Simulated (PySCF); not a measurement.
# CH2I (SMILES [CH2]I): FCI/STO-3G

Aim: the vertical doublet–quartet gap of CH2I at FCI/STO-3G, from 2 runs. 

The calculation is run with PySCF 2.14.0.

6 further runs of the same task are left out: 6 set aside as unsound or not needed.

## (1) The molecule

CH2I: 4 atoms, total charge 0, spin state doublet. As SMILES, `[CH2]I`. The coordinates come from a PBE0-D4/def2-TZVP relaxation.

Bond lengths: C1–I2 2.029 Å, C1–H3 1.079 Å, C1–H4 1.079 Å. Angles: I2–C1–H3 118.4°, I2–C1–H4 118.4°, H3–C1–H4 123.2°.

## (2) The energy at FCI/STO-3G

File job.py:

```python
from pyscf import gto, scf, mcscf

molecule = gto.Mole()
molecule.atom = [
    ('C', (-0.070900, -0.169000, -0.184000)),
    ('I', (0.615100, 1.076500, 1.262900)),
    ('H', (-0.769400, 0.220900, -0.907400)),
    ('H', (0.280600, -1.188700, -0.191800)),
]
molecule.verbose = 3
molecule.charge = 0
molecule.max_memory = 1860
molecule.spin = 1
molecule.basis = 'sto-3g'
molecule.build()

calc0 = scf.ROHF(molecule)
calc0.conv_tol = 1e-10
calc0.kernel()
if not calc0.converged:
    calc0 = calc0.newton().run(calc0.mo_coeff, calc0.mo_occ)

cas = mcscf.CASCI(calc0, calc0.mo_coeff.shape[-1] - 19, (molecule.nelec[0] - 19, molecule.nelec[1] - 19))  # full CI above the frozen core
cas.fix_spin_(ss=0.75)
cas.kernel()
etot = cas.e_tot
print('E = %.10f Eh' % etot)
```

Started as:

```console
$ OMP_NUM_THREADS=1 python job.py
```

Log:

```text
converged SCF energy = -6889.19368318913
CASCI E = -6889.26481463484  E(CI) = -145.669976324846  S^2 = 0.7500000
E = -6889.2648146348 Eh
```

It took 21 s on 1 thread of Arm Neoverse V2, shared host; peak memory 0.24 GiB.

## (3) The quartet

File input.py:

```python
from pyscf import gto, mcscf

mol = gto.M(
    atom='''
C     -0.133982    -0.319364    -0.347710
I      1.162371     2.034290     2.386535
H     -1.453955     0.417441    -1.714737
H      0.530257    -2.246317    -0.362449
''',
    unit='bohr',
    verbose=3,
    max_memory=1860,
    basis='sto-3g',
    spin=3,
)

mf = mol.ROHF()
mf.conv_tol = 1e-10
mf.kernel()
if not mf.converged:
    mf = mf.newton().run(mf.mo_coeff, mf.mo_occ)

cas = mcscf.CASCI(mf, mf.mo_coeff.shape[-1] - 19, (mol.nelec[0] - 19, mol.nelec[1] - 19))  # full CI above the frozen core
cas.fix_spin_(ss=3.75)
cas.kernel()
e_tot = cas.e_tot
print('E = %.10f Eh' % e_tot)
```

Started as:

```console
$ OMP_NUM_THREADS=1 python input.py
```

Log:

```text
converged SCF energy = -6888.94937395248
CASCI E = -6888.99537566791  E(CI) = -145.406900889458  S^2 = 3.7500000
E = -6888.9953756679 Eh
```

It took 10 s on 1 thread of Arm Neoverse V2, shared host; peak memory 0.18 GiB.

## (4) Outcome

At FCI/STO-3G, 19 core orbitals frozen:

```
                                             quantity           value
                                doublet: total energy  -6889.26481 Eh
        doublet: dipole moment (Hartree–Fock density)          1.30 D
doublet: correlation energy (19 core orbitals frozen)       -71.1 mEh
                                quartet: total energy  -6888.99538 Eh
        quartet: dipole moment (Hartree–Fock density)          1.42 D
quartet: correlation energy (19 core orbitals frozen)       -46.0 mEh
     vertical energy of the quartet above the doublet        7.332 eV
```

**Reading.** At this shape the quartet lies 7.33 eV (169 kcal/mol) above the doublet. In a minimal basis such a difference can be off by several eV, whatever the method. Mulliken charges (doublet) of the mean-field density run from -0.22 on C1 to +0.08 on H3; they depend strongly on the basis. Relativity is left out (doublet) although the molecule holds a heavy atom. Mulliken charges (quartet) of the mean-field density run from -0.29 on C1 to +0.29 on I2. Relativity is left out (quartet) although the molecule holds a heavy atom.
